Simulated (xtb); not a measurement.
**CH6FNOSi (SMILES N[SiH2]OCF): a chain of runs**

Aim: an optimisation with harmonic vibrations (singlet CH6FNOSi, GFN0-xTB), then an optimisation with harmonic vibrations (singlet C2H2FI, GFN0-xTB), then an optimisation with harmonic vibrations (singlet C3H8F2INOSi, GFN0-xTB) of CH6FNOSi and its partners. 

The results are computed with xtb 6.7.1 later snapshot.

## 1. The system as given

CH6FNOSi has 11 atoms, charge 0, and is taken as a singlet. SMILES: `N[SiH2]OCF`. The coordinates come from a GFN2-xTB relaxation. This is one conformer, not always the lowest. The run starts from this shape.

Bond lengths: N1–Si2 1.713 Å, Si2–O3 1.653 Å, O3–C4 1.351 Å, C4–F5 1.374 Å, N1–H6 1.007 Å, N1–H7 1.006 Å, Si2–H8 1.463 Å, Si2–H9 1.455 Å, C4–H10 1.099 Å, C4–H11 1.102 Å. Some angles: N1–Si2–O3 107.7°, Si2–O3–C4 128.3°, O3–C4–F5 111.6°, N1–Si2–H8 107.8°, N1–Si2–H9 108.3°, O3–Si2–H8 108.2°, O3–Si2–H9 110.3°, Si2–N1–H6 119.1°, Si2–N1–H7 119.0°, O3–C4–H10 109.6°.

## 2. An optimisation with harmonic vibrations at GFN0-xTB (run 1)

.CHRG reads:

```
0
```

.UHF reads:

```
0
```

geom.xyz reads:

```xyz
11

N     -0.47681     0.03307     2.16337
Si    -0.46026    -0.56451     0.55798
O      0.37205     0.51807    -0.37424
C      0.70994     0.41549    -1.67853
F     -0.39869     0.28973    -2.48029
H      0.39850     0.20061     2.63265
H     -1.13569     0.75290     2.40952
H      0.27610    -1.82847     0.55781
H     -1.83604    -0.67505     0.09609
H      1.22362     1.33195    -1.99995
H      1.32729    -0.47378    -1.88440
```

Command:

```bash
xtb geom.xyz --ohess tight --gfn0 -P 1 > run.log
```

Standard output:

```text
* xtb version 6.7.1
[...]
          :  # basis functions                  38          :
[...]
          :  # electrons                        32          :
[...]
 Zeroth order Hamiltonian       ...        0 min,  0.000 sec ( 15.020%)
[...]
   *** GEOMETRY OPTIMIZATION CONVERGED AFTER 31 ITERATIONS ***
[...]
         ::                     SUMMARY                     ::
         :::::::::::::::::::::::::::::::::::::::::::::::::::::
         :: total energy             -17.352145163765 Eh    ::
         :: gradient norm              0.000395369058 Eh/a0 ::
         :: HOMO-LUMO gap              5.679378639503 eV    ::
         ::.................................................::
         :: H0 energy                -17.295401496803 Eh    ::
         :: repulsion energy           0.153453978374 Eh    ::
         :: electrostat energy        -0.183413497067 Eh    ::
         :: -> Gsolv                   0.000000000000 Eh    ::
         ::    -> Gsasa                0.000000000000 Eh    ::
         ::    -> Gshift               0.000000000000 Eh    ::
         :: dispersion energy         -0.002466976815 Eh    ::
         :: short-range corr.         -0.024317171454 Eh    ::
         :: add. restraining           0.000000000000 Eh    ::
         :: total charge               0.000000000000 e     ::
         :::::::::::::::::::::::::::::::::::::::::::::::::::::
[...]
        16        2.0000           -0.4201971             -11.4341 (HOMO)
        17                         -0.2114838              -5.7548 (LUMO)
[...]
          | TOTAL ENERGY              -17.352145163765 Eh   |
          | TOTAL ENTHALPY            -17.270847492128 Eh   |
          | TOTAL FREE ENERGY         -17.312618520887 Eh   |
          | GRADIENT NORM               0.000395369058 Eh/α |
[...]
```

Standard error:

```text
normal termination of xtb
```

It also wrote xtbopt.xyz:

```text
11
 energy: -17.352145163765 gnorm: 0.000395369058 xtb: 6.7.1
N           -0.55532227713528        0.02649800844385        2.14795553761368
Si          -0.43482010947311       -0.58197304090068        0.50187536794576
O            0.43047399599454        0.50925450854894       -0.27683539925907
C            0.70954194988159        0.43939227063698       -1.62692559221013
F           -0.43059284437014        0.12490545217406       -2.30913517740276
H            0.33425517676383       -0.00755736336437        2.63808593632595
H           -0.89417666808908        0.98498881449921        2.16114939507998
H            0.18017229421857       -1.88430592129757        0.61226880860647
H           -1.79847672407898       -0.68566096521913        0.03440006736703
H            1.02988727214338        1.41349940690692       -1.99733305832430
H            1.42906793423190       -0.33903117046313       -1.88549588579502
```

Wall time 0.3 s (1 thread of Arm Neoverse N1, shared host).

## 3. C2H2FI: an optimisation with harmonic vibrations at GFN0-xTB (run 2)

detailed.inp reads:

```
$chrg 0
$spin 0
$end
```

struc.xyz reads:

```xyz
6

C      0.56030000     0.09620000     0.56210000
C     -0.44590000    -0.00320000    -0.28340000
F     -1.64240000     0.50850000    -0.02350000
I     -0.37000000    -0.94760000    -2.13220000
H      0.41680000     0.61110000     1.50450000
H      1.52330000    -0.32890000     0.32630000
```

Command:

```bash
xtb struc.xyz --input detailed.inp --gfn0 --ohess tight > xtb.out
```

Standard output:

```text
* xtb version 6.7.1
[...]
          :  # basis functions                  26          :
[...]
          :  # electrons                        24          :
[...]
 Zeroth order Hamiltonian       ...        0 min,  0.000 sec ( 15.237%)
[...]
   *** GEOMETRY OPTIMIZATION CONVERGED AFTER 8 ITERATIONS ***
[...]
         ::                     SUMMARY                     ::
         :::::::::::::::::::::::::::::::::::::::::::::::::::::
         :: total energy             -12.672204885544 Eh    ::
         :: gradient norm              0.000088758230 Eh/a0 ::
         :: HOMO-LUMO gap              4.037366675560 eV    ::
         ::.................................................::
         :: H0 energy                -12.740365194781 Eh    ::
         :: repulsion energy           0.118831347058 Eh    ::
         :: electrostat energy        -0.036843038653 Eh    ::
         :: -> Gsolv                   0.000000000000 Eh    ::
         ::    -> Gsasa                0.000000000000 Eh    ::
         ::    -> Gshift               0.000000000000 Eh    ::
         :: dispersion energy         -0.001278568002 Eh    ::
         :: short-range corr.         -0.012549431166 Eh    ::
         :: add. restraining           0.000000000000 Eh    ::
         :: total charge              -0.000000000000 e     ::
         :::::::::::::::::::::::::::::::::::::::::::::::::::::
[...]
        12        2.0000           -0.4096200             -11.1463 (HOMO)
        13                         -0.2612495              -7.1090 (LUMO)
[...]
          | TOTAL ENERGY              -12.672204885544 Eh   |
          | TOTAL ENTHALPY            -12.634076941859 Eh   |
          | TOTAL FREE ENERGY         -12.668885316396 Eh   |
          | GRADIENT NORM               0.000088758230 Eh/α |
[...]
```

Standard error:

```text
normal termination of xtb
```

It also wrote vibspectrum:

```text
$vibrational spectrum
#  mode     symmetry     wave number   IR intensity    selection rules
#                         cm**(-1)      (km*mol⁻¹)        IR
     1                      -0.00         0.00000          -
     2                      -0.00         0.00000          -
     3                      -0.00         0.00000          -
     4                      -0.00         0.00000          -
     5                       0.00         0.00000          -
     6                       0.00         0.00000          -
     7        a            247.07         2.32022         YES
     8        a            304.12         1.10637         YES
     9        a            397.86         6.65360         YES
    10        a            506.58         2.37360         YES
    11        a            658.79         4.37461         YES
    12        a            777.39        95.07818         YES
    13        a            933.57         5.95091         YES
    14        a           1178.45        10.08679         YES
    15        a           1363.32         8.07350         YES
    16        a           1595.12         5.09661         YES
    17        a           3148.40        14.17823         YES
    18        a           3208.54         5.37917         YES
$end
```

It also wrote xtbopt.xyz:

```text
6
 energy: -12.672204885544 gnorm: 0.000088758230 xtb: 6.7.1
C            0.55183858554823        0.10103820226114        0.56644600552660
C           -0.44274275074529       -0.00915581515369       -0.29330664391855
F           -1.61926144391420        0.51187707256447       -0.00185577867947
I           -0.38935066092716       -0.96584816234301       -2.18131756485503
H            0.41770079455967        0.61231582228535        1.50742614936706
H            1.52391497962984       -0.31412742068175        0.35640779712956
```

Wall time 0.083 s (1 thread of Arm Neoverse N1, shared host).

## 4. C3H8F2INOSi: an optimisation with harmonic vibrations at GFN0-xTB (run 3)

xtb.inp reads:

```
$chrg 0
$spin 0
$end
```

start.xyz reads:

```xyz
17

N     -0.47681000     0.03307000     2.16337000
Si    -0.46026000    -0.56451000     0.55798000
O      0.37205000     0.51807000    -0.37424000
C      0.70994000     0.41549000    -1.67853000
F     -0.39869000     0.28973000    -2.48029000
H      0.39850000     0.20061000     2.63265000
H     -1.13569000     0.75290000     2.40952000
H      0.27610000    -1.82847000     0.55781000
H     -1.83604000    -0.67505000     0.09609000
H      1.22362000     1.33195000    -1.99995000
H      1.32729000    -0.47378000    -1.88440000
C     -3.34889000     2.39161000     2.87574000
C     -3.30367000     2.25221000     1.56589000
F     -2.21627000     2.53700000     0.86059000
I     -4.86930000     1.58153000     0.37647000
H     -2.47416000     2.75031000     3.40492000
H     -4.24583000     2.15292000     3.42547000
```

Command:

```bash
xtb start.xyz --gfn 0 --ohess tight -I xtb.inp > out.txt 2> xtb.err
```

Standard output:

```text
* xtb version 6.7.1
[...]
          :  # basis functions                  64          :
[...]
          :  # electrons                        56          :
[...]
 Zeroth order Hamiltonian       ...        0 min,  0.001 sec ( 15.029%)
[...]
   *** GEOMETRY OPTIMIZATION CONVERGED AFTER 102 ITERATIONS ***
[...]
         ::                     SUMMARY                     ::
         :::::::::::::::::::::::::::::::::::::::::::::::::::::
         :: total energy             -30.037529102984 Eh    ::
         :: gradient norm              0.000260640791 Eh/a0 ::
         :: HOMO-LUMO gap              4.110304993758 eV    ::
         ::.................................................::
         :: H0 energy                -30.042039260123 Eh    ::
         :: repulsion energy           0.268554519265 Eh    ::
         :: electrostat energy        -0.221052050440 Eh    ::
         :: -> Gsolv                   0.000000000000 Eh    ::
         ::    -> Gsasa                0.000000000000 Eh    ::
         ::    -> Gshift               0.000000000000 Eh    ::
         :: dispersion energy         -0.006115259961 Eh    ::
         :: short-range corr.         -0.036877051726 Eh    ::
         :: add. restraining           0.000000000000 Eh    ::
         :: total charge              -0.000000000000 e     ::
         :::::::::::::::::::::::::::::::::::::::::::::::::::::
[...]
        28        2.0000           -0.4096718             -11.1477 (HOMO)
        29                         -0.2586208              -7.0374 (LUMO)
[...]
          | TOTAL ENERGY              -30.037529102984 Eh   |
          | TOTAL ENTHALPY            -29.916563867602 Eh   |
          | TOTAL FREE ENERGY         -29.974072477856 Eh   |
          | GRADIENT NORM               0.000260640791 Eh/α |
[...]
```

Standard error:

```text
normal termination of xtb
```

It also wrote xtbopt.xyz:

```text
17
 energy: -30.037529102984 gnorm: 0.000260640791 xtb: 6.7.1
N           -0.00517714652877       -0.07944770745668        2.10298894533758
Si          -0.10276739771534       -0.76446298485352        0.48417430000014
O            0.40702683506925        0.40587494174933       -0.47861067925036
C            0.25475096045209        0.44775935000203       -1.84689991365301
F           -1.05145162509669        0.75220183701272       -2.14062537990381
H            0.84375607406299        0.47008865916114        2.21227989515050
H           -0.81248979421807        0.50465224814761        2.35780789656787
H            0.77436452962943       -1.91543724692435        0.49349728797520
H           -1.47231581777967       -1.17950687983981        0.30116203028864
H            0.85107509333876        1.25851649345037       -2.26691199021180
H            0.45430993706551       -0.49512141929738       -2.35723468397515
C           -3.97627967070418        2.75857736528872        2.72950896337495
C           -3.02697557186902        2.08953109119760        2.10475474874104
F           -2.10850934166625        1.44295948013311        2.80525453773025
I           -2.73242212792749        1.88653632002014        0.01638521659290
H           -4.01883884365984        2.78889902888703        3.80782123982551
H           -4.73605087417746        3.29409837377013        2.18378514664108
```

Run time: 1.5 s. Hardware: 1 thread of Arm Neoverse N1, shared host.

## 5. What came out

```
                                       quantity          value
       run 1, GFN0-xTB: total energy at the end   -17.35215 Eh
                 run 1, GFN0-xTB: dipole moment         3.82 D
                   run 1, GFN0-xTB: HOMO energy      -11.43 eV
                   run 1, GFN0-xTB: LUMO energy       -5.75 eV
                 run 1, GFN0-xTB: HOMO–LUMO gap        5.68 eV
             run 1, GFN0-xTB: dispersion energy   -6.48 kJ/mol
run 1, GFN0-xTB: mean polarisability (D4 model)     62.8 bohr³
    run 1, GFN0-xTB: lowest harmonic wavenumber        31 cm⁻¹
   run 1, GFN0-xTB: highest harmonic wavenumber      3383 cm⁻¹
             run 1, GFN0-xTB: zero-point energy   189.4 kJ/mol
                C2H2FI: total energy at the end   -12.67220 Eh
                          C2H2FI: dipole moment         1.33 D
                            C2H2FI: HOMO energy      -11.15 eV
                            C2H2FI: LUMO energy       -7.11 eV
                          C2H2FI: HOMO–LUMO gap        4.04 eV
                      C2H2FI: dispersion energy   -3.36 kJ/mol
         C2H2FI: mean polarisability (D4 model)     59.2 bohr³
             C2H2FI: lowest harmonic wavenumber       247 cm⁻¹
            C2H2FI: highest harmonic wavenumber      3209 cm⁻¹
                      C2H2FI: zero-point energy    85.6 kJ/mol
           C3H8F2INOSi: total energy at the end   -30.03753 Eh
                     C3H8F2INOSi: dipole moment         2.33 D
                       C3H8F2INOSi: HOMO energy      -11.15 eV
                       C3H8F2INOSi: LUMO energy       -7.04 eV
                     C3H8F2INOSi: HOMO–LUMO gap        4.11 eV
                 C3H8F2INOSi: dispersion energy  -16.06 kJ/mol
```

In words: All 27 modes (run 1, GFN0-xTB) are real, so the shape is a minimum at this level. All 12 modes (C2H2FI) are real, so the shape is a minimum at this level. All 45 modes (C3H8F2INOSi) are real, though the softest (18 cm⁻¹) is within numerical noise.
